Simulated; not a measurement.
# C₃H₆Al+: geometry optimisation

Aim: relax C₃H₆Al+ at this level.

Method: RKS PBE0-D4/def2-SVP; program: unnamed code.

### Step 1. Where the work starts


Atoms are counted from 1 here; the program's logs count them from 0.

Bond lengths: C1–C2 1.388 Å, C1–Al4 2.183 Å, C1–H5 1.100 Å, C1–H7 1.122 Å, C2–C3 1.482 Å, C2–Al4 2.168 Å, C2–H6 1.108 Å, C3–Al4 1.966 Å, C3–H8 1.102 Å, C3–H9 1.113 Å, Al4–H10 1.567 Å. Angles: C2–C1–Al4 70.8°, C2–C1–H5 123.7°, C2–C1–H7 119.5°, Al4–C1–H5 135.2°, Al4–C1–H7 79.2°, H5–C1–H7 114.8°, C1–C2–C3 120.2°, C1–C2–Al4 72.0°, C1–C2–H6 118.5°, C3–C2–Al4 61.8°, C3–C2–H6 119.4°, Al4–C2–H6 127.6°, C2–C3–Al4 76.5°, C2–C3–H8 117.5°, C2–C3–H9 114.7°, Al4–C3–H8 126.2°, Al4–C3–H9 106.4°, H8–C3–H9 111.4° and more.

Coordinates:

```xyz
10

C    -0.55168    1.10417   -0.30499
C    -0.73995   -0.02540    0.47935
C     0.42370   -0.83855    0.90649
Al    0.78782   -0.47751   -0.99146
H    -1.37529    1.67975   -0.75356
H    -1.75830   -0.45565    0.54951
H     0.43509    1.63825   -0.27664
H     0.21900   -1.82489    1.35400
H     1.19443   -0.28131    1.48503
H     1.36521   -0.51885   -2.44773
```

### Step 2. Relaxation

The input, input.yaml:

```yaml
crystal:
  periodic: [false, false, false]
  atoms:
    - { symbol: C, position_ang: [-0.551681, 1.104169, -0.304991] }
    - { symbol: C, position_ang: [-0.739954, -0.025398, 0.479352] }
    - { symbol: C, position_ang: [0.423698, -0.838546, 0.906489] }
    - { symbol: Al, position_ang: [0.787815, -0.477513, -0.991461] }
    - { symbol: H, position_ang: [-1.375293, 1.679746, -0.75356] }
    - { symbol: H, position_ang: [-1.758301, -0.455652, 0.549507] }
    - { symbol: H, position_ang: [0.435089, 1.638253, -0.276644] }
    - { symbol: H, position_ang: [0.218997, -1.824894, 1.354001] }
    - { symbol: H, position_ang: [1.194435, -0.28131, 1.485032] }
    - { symbol: H, position_ang: [1.365206, -0.518845, -2.447725] }
total_charge: 1
basis:
  gaussian: { orbitals: def2-SVP }
hamiltonian:
  xc: pbe0
  dispersion: d4
output:
  forces: true
relax:
  f_tol: 0.003
  max_steps: 120
```

Command:

```
$ dft run input.yaml --threads 1 --pin off --max-ram 2560MiB --backend cpu --events-out ev --progress --plain --runs-dir out
```

The program printed (excerpt; [...] marks lines left out):

```text
Warning: RAYON_NUM_THREADS=1 ignored (pool sized by the plan → 1); use --threads N
[...]
Functional definition: PBE0
[...]
995 factors; integrals over basis functions are off by at most 4.9e-4 eV
[...]
mean field -9785.98318408 eV, -359.6282488374 hartree, gradient 4.9e-5 eV, S^2 0.000000; 0 other end points of the search recorded, 0 dependent functions left out
[...]
reference -9785.98321183 eV, -359.6282498569 hartree; 18, 18 occupied and 72, 72 virtual orbitals, 995 factors
relax step   1: F+E_penalty+E_count = -9786.10878956 eV  Δ(F+E_penalty+E_count) = +0.000e0 eV  max|allowed force component| = 2.634e-1 eV/Å  Δτ_max = 0.0000 Å  (24 SCF iters, accepted)
[...]
relax step   6: F+E_penalty+E_count = -9786.12309546 eV  Δ(F+E_penalty+E_count) = -4.805e-6 eV  max|allowed force component| = 4.114e-3 eV/Å  Δτ_max = 0.0008 Å  (19 SCF iters, accepted)
[...]
relax step   7: F+E_penalty+E_count = -9786.12310060 eV  Δ(F+E_penalty+E_count) = -5.139e-6 eV  max|allowed force component| = 2.383e-3 eV/Å  Δτ_max = 0.0014 Å  (20 SCF iters, accepted)
995 factors; integrals over basis functions are off by at most 4.7e-4 eV
mean field -9785.99723641 eV, -359.6287652508 hartree, gradient 3.9e-5 eV, S^2 0.000000; 1 other end points of the search recorded, 0 dependent functions left out
[...]
reference -9785.99726409 eV, -359.6287662680 hartree; 18, 18 occupied and 72, 72 virtual orbitals, 995 factors
Total energy: -9786.12312828 eV, -359.6333916917 hartree
Atom 0 at    -0.550160     1.096442    -0.299231 Å, force    -0.000183     0.001657     0.000234 eV/Å
Atom 1 at    -0.736635    -0.023742     0.476957 Å, force    -0.001739     0.002210     0.001787 eV/Å
Atom 2 at     0.425821    -0.832246     0.893711 Å, force     0.001786     0.001419     0.001512 eV/Å
Atom 3 at     0.782116    -0.476004    -0.990660 Å, force     0.002383    -0.001837    -0.000472 eV/Å
Atom 4 at    -1.368101     1.669469    -0.742513 Å, force     0.000121    -0.001030     0.000057 eV/Å
Atom 5 at    -1.748021    -0.448914     0.550568 Å, force     0.000989     0.000111    -0.000801 eV/Å
Atom 6 at     0.432409     1.621111    -0.276437 Å, force    -0.000959    -0.002013     0.000194 eV/Å
Atom 7 at     0.219162    -1.810423     1.339259 Å, force    -0.000140    -0.000074    -0.001556 eV/Å
Atom 8 at     1.179144    -0.275470     1.479921 Å, force    -0.001461    -0.000765    -0.000999 eV/Å
Atom 9 at     1.364277    -0.520214    -2.431575 Å, force    -0.000798     0.000321     0.000044 eV/Å
Dipole moment:     0.086251    -0.048631    -0.209003 e Å
```

It took 26 s on 1 thread of AMD EPYC 7R43 (Zen 3), shared host; peak memory 0.19 GiB.

Step by step:

```csv
step,energy from step 1 (eV),largest force component (eV/Å)
1,0.0000,0.2634
2,-0.0131,0.1163
3,-0.0142,0.0350
4,-0.0143,0.0097
5,-0.0143,0.0050
6,-0.0143,0.0041
7,-0.0143,0.0024
```

Bonds that changed most:

```csv
bond,before (Å),after (Å),change (Å)
C3–Al4,1.966,1.951,-0.015
C1–C2,1.388,1.376,-0.012
Al4–H10,1.567,1.555,-0.012
C1–Al4,2.183,2.174,-0.010
C2–Al4,2.168,2.160,-0.008
C1–H7,1.122,1.114,-0.008
C3–H9,1.113,1.105,-0.008
C2–H6,1.108,1.100,-0.008
```

### Step 3. Summary of results

| quantity | value |
| --- | --- |
| energy gained | 0.0143 eV |
| root mean square move | 0.014 Å |

What this shows: Bond lengths: C1–C2 1.376 Å, C1–Al4 2.174 Å, C1–H5 1.093 Å, C1–H7 1.114 Å, C2–C3 1.476 Å, C2–Al4 2.160 Å, C2–H6 1.100 Å, C3–Al4 1.951 Å, C3–H8 1.095 Å, C3–H9 1.105 Å, Al4–H10 1.555 Å. Angles: C2–C1–Al4 70.9°, C2–C1–H5 123.7°, C2–C1–H7 119.4°, Al4–C1–H5 135.2°, Al4–C1–H7 78.9°, H5–C1–H7 114.9°, C1–C2–C3 119.9°, C1–C2–Al4 72.0°, C1–C2–H6 118.5°, C3–C2–Al4 61.5°, C3–C2–H6 119.6°, Al4–C2–H6 127.7°, C2–C3–Al4 76.8°, C2–C3–H8 117.1°, C2–C3–H9 114.2°, Al4–C3–H8 126.2°, Al4–C3–H9 107.2°, H8–C3–H9 111.3° and more. No frequencies were computed here.
